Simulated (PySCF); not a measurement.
# One shape, several levels: triplet TiOF2

We compute a comparison of 4 runs (U-revPBE/cc-pVDZ, UBLYP/cc-pVDZ, UM06-L/cc-pVDZ, UPBE0/cc-pVDZ) of triplet TiOF2. 

The results are computed with PySCF 2.14.0.

1 further run of the same task is left out (it didn't finish). Runs told in other sessions of the task aren't counted.

## Step 1: Starting point

TiOF2: 4 atoms, total charge 0, spin state triplet. SMILES of the parent species: `[O]=[Ti]([F])[F]`. The shape comes from GFN2-xTB, which is rough for such elements, and wasn't checked as a minimum. That shape belongs to the parent species and isn't relaxed for this state.

Bond lengths: O1–Ti2 1.596 Å, Ti2–F3 1.722 Å, Ti2–F4 1.721 Å. Angles: O1–Ti2–F3 111.7°, O1–Ti2–F4 111.8°, F3–Ti2–F4 113.6°.

## Step 2: The energy at U-revPBE/cc-pVDZ (run 1)

Input file input.py:

```python
from pyscf import gto, dft

mol = gto.M(
    atom=[
    ('O', (0.126060, 0.507440, 1.465250)),
    ('Ti', (-0.303530, -0.166110, 0.083020)),
    ('F', (0.833410, -1.354510, -0.428040)),
    ('F', (-0.655940, 1.013190, -1.120230)),
],
    verbose=3,
    spin=2,
    max_memory=1860,
    basis='cc-pvdz',
)

mf = dft.UKS(mol, xc='revpbe')
mf.conv_tol = 1e-10
mf.grids.level = 5
mf.kernel()
if not mf.converged:
    mf = mf.newton().run(mf.mo_coeff, mf.mo_occ)

e_final = mf.e_tot
print('E = %.10f Eh' % e_final)
```

Command:

```
$ OMP_NUM_THREADS=1 python input.py
```

The program printed:

```text
WARN: HOMO -0.179807399979891 >= LUMO -0.456995878453535

WARN: HOMO -0.174177318025357 >= LUMO -0.185834387407493

WARN: HOMO -0.104119582619822 >= LUMO -0.240005947671952

WARN: HOMO -0.173807111069588 >= LUMO -0.332978669081649

WARN: HOMO -0.169844572274255 >= LUMO -0.309982198370713

WARN: HOMO -0.156752353336828 >= LUMO -0.312170822852319

WARN: HOMO -0.154985468669698 >= LUMO -0.310017841179997

WARN: HOMO -0.155621700648335 >= LUMO -0.309919826894014

WARN: HOMO -0.155719430895562 >= LUMO -0.309943135724514

WARN: HOMO -0.15591555772872 >= LUMO -0.309979242323861

WARN: HOMO -0.155873998698578 >= LUMO -0.309960418377612

WARN: HOMO -0.155868908378789 >= LUMO -0.309955271257055

WARN: HOMO -0.155868524260593 >= LUMO -0.309952812775757

WARN: HOMO -0.155870247113381 >= LUMO -0.309955134739131

WARN: HOMO -0.155869667472212 >= LUMO -0.309954685487529

WARN: HOMO -0.155869883994151 >= LUMO -0.309954487319617

converged SCF energy = -1124.2791588934  <S^2> = 2.0025916  2S+1 = 3.0017272
E = -1124.2791588934 Eh
```

Run time: 33 s. Hardware: 1 thread of Arm Neoverse V1, shared host; peak memory 0.44 GiB.

## Step 3: A single-point energy at UBLYP/cc-pVDZ (run 2)

Input file input.py:

```python
from pyscf import gto, dft

mol = gto.Mole()
mol.atom = 'O 0.126060 0.507440 1.465250; Ti -0.303530 -0.166110 0.083020; F 0.833410 -1.354510 -0.428040; F -0.655940 1.013190 -1.120230'
mol.basis = 'cc-pvdz'
mol.verbose = 3
mol.max_memory = 1860
mol.spin = 2
mol.build()

ks = dft.UKS(mol)
ks.xc = 'blyp'
ks.conv_tol = 1e-10
ks.grids.level = 5
ks.kernel()
if not ks.converged:
    ks = ks.newton().run(ks.mo_coeff, ks.mo_occ)

energy = ks.e_tot
print('E = %.10f Eh' % energy)
```

Command:

```
$ OMP_NUM_THREADS=1 python input.py
```

The program printed:

```text
WARN: HOMO -0.177784394212261 >= LUMO -0.457050007455424

WARN: HOMO -0.101878578357311 >= LUMO -0.236393029435924

WARN: HOMO -0.175099783406207 >= LUMO -0.33650768704632

WARN: HOMO -0.170197664468126 >= LUMO -0.311891522951438

WARN: HOMO -0.154635667823734 >= LUMO -0.313509512781111

WARN: HOMO -0.152228435019464 >= LUMO -0.311632805336309

WARN: HOMO -0.152817369923166 >= LUMO -0.311545012743086

WARN: HOMO -0.152957832500691 >= LUMO -0.31158145653132

WARN: HOMO -0.15317545880921 >= LUMO -0.311617664515265

WARN: HOMO -0.153143524087463 >= LUMO -0.311617413596152

WARN: HOMO -0.153136125763902 >= LUMO -0.311607544066472

WARN: HOMO -0.153138416015008 >= LUMO -0.311607105646117

WARN: HOMO -0.153139013868896 >= LUMO -0.311608635492993

WARN: HOMO -0.153138313444723 >= LUMO -0.311607783310825

WARN: HOMO -0.153138601825777 >= LUMO -0.31160840165381

WARN: HOMO -0.153138698735734 >= LUMO -0.31160824661335

WARN: HOMO -0.153138533930192 >= LUMO -0.311608319482695

converged SCF energy = -1124.481633596  <S^2> = 2.0025908  2S+1 = 3.0017267
E = -1124.4816335960 Eh
```

Wall time 35 s (1 thread of Arm Neoverse V1, shared host); peak memory 0.44 GiB.

Run 3 isn't shown in full; the table further down has it.

## Step 4: The energy at UPBE0/cc-pVDZ (run 4)

Input file run.py:

```python
from pyscf import gto, dft

mol = gto.M(
    atom='''
O        0.126060       0.507440       1.465250
Ti      -0.303530      -0.166110       0.083020
F        0.833410      -1.354510      -0.428040
F       -0.655940       1.013190      -1.120230
''',
    max_memory=1860,
    spin=2,
    basis='cc-pvdz',
    verbose=4,
)

myscf = dft.UKS(mol)
myscf.xc = 'pbe0'
myscf.grids.level = 5
myscf.conv_tol = 1e-10
myscf.kernel()
if not myscf.converged:
    myscf = myscf.newton().run(myscf.mo_coeff, myscf.mo_occ)

energy = myscf.e_tot
print('E(%s) = %.9f' % ('PBE0', energy))
```

Command:

```
$ OMP_NUM_THREADS=1 python run.py
```

The program printed:

```text
PySCF version 2.14.0

[... 52 lines left out ...]
[... the frontier-level lines of each cycle are left out ...]
[... 33 lines left out ...]
[... 29 lines left out ...]
[... 29 lines left out ...]
[... 29 lines left out ...]
[... 29 lines left out ...]
[... 29 lines left out ...]
[... 1 line left out ...]
cycle= 32 E= -1123.98189809646  delta_E= 1.54e-10  |g|= 6.54e-06  |ddm|= 0.000124


cycle= 33 E= -1123.98189809658  delta_E= -1.12e-10  |g|= 2.15e-06  |ddm|= 8.55e-05


cycle= 34 E= -1123.98189809657  delta_E= 1.02e-11  |g|= 1.35e-06  |ddm|= 1.91e-05


Extra cycle  E= -1123.98189809657  delta_E= -6.82e-13  |g|= 1.67e-06  |ddm|= 1.04e-05
converged SCF energy = -1123.98189809657  <S^2> = 2.003723  2S+1 = 3.002481
E(PBE0) = -1123.981898097
```

Run time: 66 s. Hardware: 1 thread of Arm Neoverse V1, shared host; peak memory 0.44 GiB.

## Step 5: The series

```
run             level   energy (Eh)  dipole moment (D)  HOMO energy (eV)   ⟨S²⟩  wall time
  1  U-revPBE/cc-pVDZ  -1124.279159               0.91             -4.24  2.003       33 s
  2     UBLYP/cc-pVDZ  -1124.481634               0.92             -4.17  2.003       35 s
  3    UM06-L/cc-pVDZ  -1124.403533               1.42             -4.26  2.005    1.8 min
  4     UPBE0/cc-pVDZ  -1123.981898               1.80             -6.22  2.004       66 s
```

## Step 6: Outcome

| quantity | value |
| --- | --- |
| run 4: total energy | -1123.98190 Eh |
| run 4: dipole moment | 1.80 D |
| run 4: HOMO energy (highest over α and β) | -6.22 eV |
| run 4: ⟨S²⟩ | 2.004 |

The dipole moment (its size) runs from 0.91 D (U-revPBE/cc-pVDZ) to 1.80 D (UPBE0/cc-pVDZ). Totals of different functionals can't be ranked against each other. All runs together took 4.1 min, the longest 1.8 min.
